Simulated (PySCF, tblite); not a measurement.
# C2H8ClFGa2: geometry, infrared bands and NMR shifts

Wanted: the infrared bands and NMR shifts of C2H8ClFGa2 (`[CH3][Ga@@H-]1[F+][Ga@H-]([CH3])[Cl+]1`), by calculation.

Programs: tblite 0.8.0 and PySCF 2.14.0, with density-fitted response routines of our own. Each step states its level of theory. These are calculated values for one molecule in the gas phase, unless marked as measured. Atoms are numbered from 0 throughout.

### 1 The molecule as given

14 atoms, charge 0, multiplicity 1; geometry from: force field or distance geometry start.

Bonds of the start (Å): C0–Ga1 1.98, Ga1–F2 1.80, F2–Ga3 1.78, Ga3–C4 1.99, Ga3–Cl5 2.19, Cl5–Ga1 2.19, C0–H6 1.12, C0–H7 1.09, C0–H8 1.12, Ga1–H9 1.61, Ga3–H10 1.62, C4–H11 1.10, C4–H12 1.12, C4–H13 1.11.

### 2 Optimising the geometry with GFN2-xTB

What the job is given:

```
{"job": {"kind": "relax", "xc": "GFN2-xTB", "basis": "xTB"}, "charge": 0, "multiplicity": 1}
C     -2.691800    -0.578000    -0.222300
Ga    -1.298000    -0.003000     1.061100
F      0.216600    -0.968200     1.057600
Ga     1.304500     0.442800     0.951400
C      2.682800     0.099100    -0.444100
Cl    -0.292100     1.796200     0.309300
H     -2.536900    -0.149400    -1.248500
H     -2.834500    -1.658900    -0.266600
H     -3.658000    -0.160700     0.168800
H     -1.809100     0.241200     2.570700
H      1.960800     0.881000     2.362500
H      2.789900     0.941200    -1.146700
H      2.504100    -0.871800    -0.964500
H      3.660900    -0.011800     0.069200
```

Command:

```
> OMP_NUM_THREADS=1 python probes_run.py task.json out
```

The driver reads the jobs from task.json and runs them one after another.

Log:

```text
step      E/eV     max force
  0    -548.19825    2.925
  1    -548.46713    2.038
  2    -548.74474    0.608
  3    -548.79139    0.589
  4    -548.85062    0.543
  5    -548.90612    0.556
  6    -548.95648    0.639
  7    -548.99930    0.584
  8    -549.03712    0.429
  9    -549.06378    0.460
 10    -549.08904    0.448
 11    -549.10776    0.329
 12    -549.11603    0.202
 13    -549.12080    0.157
 14    -549.12642    0.151
 15    -549.13130    0.136
 16    -549.13389    0.106
 17    -549.13502    0.086
 18    -549.13600    0.071
 19    -549.13744    0.094
 20    -549.13901    0.104
 21    -549.14012    0.079
 22    -549.14072    0.049
 23    -549.14116    0.043
 24    -549.14166    0.049
 25    -549.14221    0.058
 26    -549.14272    0.061
 27    -549.14319    0.059
 28    -549.14372    0.054
 29    -549.14443    0.072
 30    -549.14539    0.101
 31    -549.14650    0.104
 32    -549.14753    0.093
 33    -549.14845    0.110
 34    -549.14963    0.118
 35    -549.15147    0.155
 36    -549.15416    0.165
 37    -549.15704    0.127
 38    -549.15915    0.093
 39    -549.16036    0.096
 40    -549.16120    0.105
 41    -549.16212    0.088
 42    -549.16304    0.062
 43    -549.16387    0.067
 44    -549.16475    0.080
 45    -549.16578    0.101
 46    -549.16685    0.090
 47    -549.16771    0.068
 48    -549.16837    0.068
 49    -549.16909    0.074
 50    -549.17011    0.108
 51    -549.17133    0.124
 52    -549.17252    0.114
 53    -549.17376    0.095
 54    -549.17528    0.121
 55    -549.17728    0.129
 56    -549.17926    0.090
 57    -549.18040    0.063
 58    -549.18097    0.057
 59    -549.18154    0.062
 60    -549.18249    0.080
 61    -549.18416    0.094
 62    -549.18607    0.090
 63    -549.18771    0.134
 64    -549.18880    0.094
 65    -549.19003    0.075
 66    -549.19098    0.062
 67    -549.19154    0.054
 68    -549.19210    0.041
 69    -549.19253    0.037
 70    -549.19290    0.047
 71    -549.19323    0.051
 72    -549.19352    0.041
 73    -549.19374    0.031
 74    -549.19392    0.033
 75    -549.19408    0.034
 76    -549.19423    0.035
 77    -549.19437    0.026
 78    -549.19451    0.033
 79    -549.19470    0.040
 80    -549.19504    0.052
 81    -549.19565    0.083
 82    -549.19655    0.101
 83    -549.19747    0.084
 84    -549.19808    0.044
 85    -549.19843    0.040
 86    -549.19877    0.037
 87    -549.19920    0.039
 88    -549.19958    0.039
 89    -549.19980    0.039
 90    -549.19992    0.026
 91    -549.20002    0.021
 92    -549.20021    0.022
 93    -549.20035    0.030
 94    -549.20048    0.025
 95    -549.20055    0.014
 96    -549.20059    0.012
 97    -549.20063    0.014
 98    -549.20068    0.018
 99    -549.20072    0.013
100    -549.20074    0.007
```

The steps of the relaxation: (not every step is listed)

```tsv
step	energy from step 0 (eV)	largest force (eV/Å)
0	0.0000	2.9248
1	-0.2689	2.0375
2	-0.5465	0.6078
3	-0.5931	0.5886
4	-0.6524	0.5426
5	-0.7079	0.5564
6	-0.7582	0.6390
7	-0.8010	0.5845
8	-0.8389	0.4288
16	-0.9356	0.1057
24	-0.9434	0.0488
32	-0.9493	0.0927
40	-0.9629	0.1046
48	-0.9701	0.0681
56	-0.9810	0.0899
64	-0.9905	0.0935
72	-0.9953	0.0412
80	-0.9968	0.0517
88	-1.0013	0.0386
95	-1.0023	0.0137
96	-1.0023	0.0123
97	-1.0024	0.0137
98	-1.0024	0.0177
99	-1.0025	0.0134
100	-1.0025	0.0067
```

Close pairs (by a distance rule), those that changed most:

```tsv
bond	before (Å)	after (Å)	change (Å)
Ga1–Ga3	2.643	3.297	+0.655
F2–Ga3	1.785	2.056	+0.271
Ga1–F2	1.796	2.048	+0.252
Ga3–Cl5	2.189	2.299	+0.110
Ga1–Cl5	2.194	2.301	+0.107
Ga3–H10	1.617	1.548	-0.069
Ga1–H9	1.612	1.547	-0.065
C0–Ga1	1.980	2.014	+0.034
```

The final coordinates are the input of the step that follows.

### 3 Infrared spectrum with GFN2-xTB

What the job is given:

```
{"job": {"kind": "ir", "xc": "GFN2-xTB", "basis": "xTB"}, "charge": 0, "multiplicity": 1}
C     -2.348681    -0.614987    -0.396429
Ga    -1.630545     0.155531     1.319920
F      0.168464    -0.764755     1.653032
Ga     1.634239     0.592915     1.169865
C      2.346915     0.020527    -0.625329
Cl    -0.220267     1.924927     0.901059
H     -1.690941    -0.311118    -1.216425
H     -2.362015    -1.706669    -0.356071
H     -3.359627    -0.272702    -0.624376
H     -2.116707     0.343742     2.776465
H      2.184630     0.911073     2.581431
H      2.416954     0.872585    -1.306264
H      1.646727    -0.702812    -1.053813
H      3.330175    -0.448731    -0.565207
```

Log:

```text
mode    cm-1     km/mol
  1     -27.7      0.14
  2      40.2      1.10
  3      52.3      0.14
  4      78.1      0.02
  5     103.5      1.21
  6     110.4      1.75
  7     117.8      2.61
  8     147.6     10.91
  9     170.2      2.11
 10     235.1     52.50
 11     255.8    216.49
 12     291.0      4.12
 13     438.7      4.31
 14     451.1    154.82
 15     512.1    137.63
 16     519.4     10.20
 17     520.2     28.05
 18     527.1    135.01
 19     645.6     14.02
 20     658.8    219.56
 21     665.2    236.45
 22     675.6     79.65
 23    1263.6     13.16
 24    1268.0      1.44
 25    1424.5      1.08
 26    1426.2      0.25
 27    1433.7      2.45
 28    1434.6      0.26
 29    1689.5    152.70
 30    1697.4    543.07
 31    2931.4     19.00
 32    2934.3      6.95
 33    2946.8     11.95
 34    2953.9     11.38
 35    2965.1     15.68
 36    2968.2     17.45
```

Which atoms move in the most intense modes:

```tsv
cm⁻¹	km/mol	atoms
256	216.5	F2 37 %, Cl5 34 %, Ga3 13 %, Ga1 12 %
451	154.8	H10 52 %, H9 41 %
512	137.6	H10 29 %, H9 27 %, C4 13 %
527	135.0	H10 45 %, H9 42 %
659	219.6	H11 34 %, H13 19 %, C4 12 %, H8 11 %
665	236.4	H12 35 %, H13 20 %, C4 13 %
1690	152.7	H10 86 %, H9 12 %
1697	543.1	H9 86 %, H10 12 %
```

### 4 Shielding tensors: PBE0/pcSseg-1

The job, as its differences from that of step 3:

```diff
@@ -1,2 +1,2 @@
-{"job": {"kind": "ir", "xc": "GFN2-xTB", "basis": "xTB"}, "charge": 0, "multiplicity": 1}
+{"job": {"kind": "nmr", "xc": "PBE0", "basis": "pcSseg-1"}, "charge": 0, "multiplicity": 1}
 C     -2.348681    -0.614987    -0.396429
```

Method: GIAO PBE0/pcSseg-1 NMR shielding, non-relativistic, gas phase.

Log:

```text
coarse grid: 56584 points
cycle   1  E = -4489.3889755552  dE = -1.013e+00  |g| = 1.517e+00  |ddm| = 3.422e+00
cycle   2  E = -4489.1254774558  dE =  2.635e-01  |g| = 2.019e+00  |ddm| = 1.828e+00
cycle   3  E = -4489.6034629113  dE = -4.780e-01  |g| = 2.800e-01  |ddm| = 1.212e+00
cycle   4  E = -4489.6142210558  dE = -1.076e-02  |g| = 9.437e-02  |ddm| = 2.008e-01
cycle   5  E = -4489.6153710158  dE = -1.150e-03  |g| = 7.698e-03  |ddm| = 5.885e-02
cycle   6  E = -4489.6153845691  dE = -1.355e-05  |g| = 3.504e-03  |ddm| = 1.200e-02
cycle   7  E = -4489.6153872542  dE = -2.685e-06  |g| = 7.126e-04  |ddm| = 3.398e-03
final grid: 115328 points
cycle   8  E = -4489.6153486499  dE = -1.958e-07  |g| = 7.983e-04  |ddm| = 1.795e-03
cycle   9  E = -4489.6153485577  dE =  9.218e-08  |g| = 1.036e-03  |ddm| = 1.356e-03
cycle  10  E = -4489.6153487952  dE = -2.375e-07  |g| = 1.015e-04  |ddm| = 7.878e-04
cycle  11  E = -4489.6153487969  dE = -1.693e-09  |g| = 2.364e-05  |ddm| = 7.113e-05
cycle  12  E = -4489.6153487970  dE = -9.732e-11  |g| = 5.937e-06  |ddm| = 2.220e-05
converged SCF energy = -4489.6153487970

GIAO shielding tensors (ppm)
atom      isotropic    diamagn.    paramagn.     s11        s22        s33       span
  0 C      185.201     255.010     -69.809    177.092    181.651    196.861     19.769
  1 Ga    1418.001    2636.425   -1218.423   1163.048   1261.349   1829.608    666.560
  2 F      337.752     477.879    -140.128    233.292    362.456    417.507    184.214
  3 Ga    1418.539    2636.500   -1217.961   1161.502   1261.215   1832.898    671.396
  4 C      185.308     255.053     -69.745    176.435    181.976    197.512     21.077
  5 Cl     893.290    1151.926    -258.637    680.830    984.764   1014.275    333.445
  6 H       31.018      34.195      -3.176     25.521     30.595     36.939     11.418
  7 H       31.069      30.543       0.526     26.333     27.924     38.950     12.617
  8 H       31.223      28.400       2.823     26.409     27.516     39.744     13.335
  9 H       25.936      27.443      -1.506     19.370     20.455     37.983     18.613
 10 H       25.889      27.410      -1.520     19.300     20.412     37.956     18.656
 11 H       31.188      30.641       0.547     26.265     28.746     38.554     12.289
 12 H       30.967      34.019      -3.052     25.390     30.345     37.167     11.777
 13 H       31.135      28.527       2.609     26.100     27.357     39.949     13.850
```

Run time: 83 s. Hardware: 1 thread of Arm Neoverse N1, shared host; peak memory 0.88 GiB.

Shifts follow as δ = σ(reference) − σ, with reference shieldings (ppm) from runs at the same level and on the same kind of geometry: 1H TMS 31.72, 13C TMS 186.9, 19F CFCl3 170.9, 35Cl HCl 950. The references are single molecules in the gas phase, so shifts against H2O, NH3, PH3, H3PO4 or CFCl3 are not on the usual liquid scales and can be off by tens of ppm. Atoms listed in one row are averaged.

```tsv
atoms	environment	σ (ppm)	δ (ppm)
C0, C4	methyl carbon bonded to Ga	185.3	1.7
H9, H10	hydrogen on a Ga bonded to C, Cl, F, in a 4-membered ring	25.91	5.80
H6, H7, H8, H11, H12, H13	hydrogen on a methyl carbon bonded to Ga	31.10	0.62
Ga1, Ga3	Ga bonded to C, Cl, F, H, in a 4-membered ring	1418	–
F2	fluorine bonded to 2 Ga, in a 4-membered ring	337.8	-166.8
Cl5	chlorine bonded to 2 Ga, in a 4-membered ring	893	56
```

Charges from the same density, by scheme (e):

```tsv
atoms	Mulliken	IAO	Hirshfeld	ESP fit
C0, C4	-0.69	-0.71	-0.24	-0.63
Ga1, Ga3	0.85	0.75	0.43	0.78
F2	-0.56	-0.52	-0.27	-0.42
Cl5	-0.44	-0.22	-0.10	-0.30
```

Mayer bond orders: C0–Ga1 0.91, Ga1–F2 0.38, F2–Ga3 0.38, Ga3–C4 0.92, Ga3–Cl5 0.45, Cl5–Ga1 0.45.

Orbitals, density, ELF and potential are computed afterwards from the orbital file.

Frontier orbitals at PBE0/pcSseg-1, with the share of their density that lies nearest to each atom:

```tsv
orbital	energy (eV)	lies on
HOMO	-8.16	H9, H10 about 14 % each; C0, C4 about 14 % each; Cl5 13 %
LUMO	-0.63	Ga1, Ga3 about 23 % each; Cl5 12 %; H9, H10 about 10 % each
```

ELF in a plane through or near 7 of the atoms.

Ten even steps from ' ' (0.00) to '@' (1.00):
```
                                                        
                                                        
              ..--==..            ::==--..              
            **@@@@@@@@++        ++@@@@@@@@**            
          ++@@@@@@@@@@##        ##@@@@@@@@@@==          
          **@@@@@@@@@@++        ++@@@@@@@@@@++          
          ::**%%%%==::..        ..::==%%%%**::          
            ::==..==**::........::**==..==::            
            ..--..**##--..::::..--##**..--..            
          ..::++**::................::**++::            
        ::++****%%%%##--        --##%%%%**==--..        
      ..##@@@@##**--##++..      --++::**==####==        
      ..**@@%%##++@@@@@@**    ::##%%##++****++--        
        ::++++--++@@@@@@##    --%%%%**==--::::..        
              ..::**%%##::      ==++--....              
                  ..::..                                
                                                        
                                                        
                                                        
                                                        
```
The map spans 11.8 Å across and 10.1 Å up, centred on the molecule. Atoms in the plane (x, y in Å): C0 (2.4, -0.9), Ga1 (1.6, 1.0), Ga3 (-1.7, 1.0), C4 (-2.4, -0.9), H9 (2.2, 2.4), H10 (-2.2, 2.4), H12 (-1.6, -1.5).

log10 of the density (e/Å³) in the same plane.

Ten even steps from '0' (-4.0) to '9' (1.5):
```
0000000000000000000000000000
0000001111110000111111000000
0000012233221111223322100000
0000123444432222344443210000
0001234566543333456654321000
0001234577654444567754321000
0001234567665555667654321000
0001234568976666798654321000
0001234579986666899654321000
0002345666665555666665432000
0012456677654444567765432100
0013467797654334567976543100
0013456777764334567776543100
0012345566654324566655432100
0001233445543223444443321000
0000122333332112233332210000
0000001111110000111111000000
0000000000000000000000000000
0000000000000000000000000000
0000000000000000000000000000
```
The map spans 11.8 Å across and 10.1 Å up, centred on the molecule. Atoms in the plane (x, y in Å): C0 (2.4, -0.9), Ga1 (1.6, 1.0), Ga3 (-1.7, 1.0), C4 (-2.4, -0.9), H9 (2.2, 2.4), H10 (-2.2, 2.4), H12 (-1.6, -1.5).

On the surface of density 0.002 e/bohr³ the electrostatic potential runs from -1.20 V near F2 to 1.87 V near Ga3.

### 5 Outcome

| quantity | value |
| --- | --- |
| strongest single infrared mode (GFN2-xTB) | 1697 cm⁻¹, 543 km/mol |
| zero-point energy (GFN2-xTB) | 52.3 kcal/mol |
| 13C shifts against TMS (PBE0/pcSseg-1, means over atoms taken as alike) | 1.7 ppm |
| 1H shifts against TMS (PBE0/pcSseg-1, means over atoms taken as alike) | 5.80, 0.62 ppm |
| 19F shifts against CFCl3 (PBE0/pcSseg-1) | -166.8 ppm |
| 35Cl shifts against HCl (PBE0/pcSseg-1) | 56 ppm |
| shieldings of Ga (PBE0/pcSseg-1, a mean where the table joins atoms) | Ga1 1418.3 ppm |
| surface potential, least and greatest | -1.20 V and 1.87 V |

Over 100 steps the energy fell by 1.002 eV; of the close pairs, Ga1–Ga3 changed most, 2.643 to 3.297 Å. The lowest mode is imaginary (28i cm⁻¹), so the xTB geometry is not a minimum. The strongest single mode, at 1697 cm⁻¹, moves mainly H9. Unscaled tight-binding wavenumbers are off by several per cent, some by more. Its intensities can rank the bands wrongly. At PBE0/pcSseg-1: The widest tensor belongs to Ga1, Ga3: span 669 ppm, with a paramagnetic part of -1218 ppm. By nearest atom (PBE0/pcSseg-1), the HOMO sits on H9, H10 about 14 % each; C0, C4 about 14 % each and the LUMO on Ga1, Ga3 about 23 % each; Cl5 12 %. Spin-orbit coupling is left out, which matters for shieldings and couplings at and beside the heavy atoms.
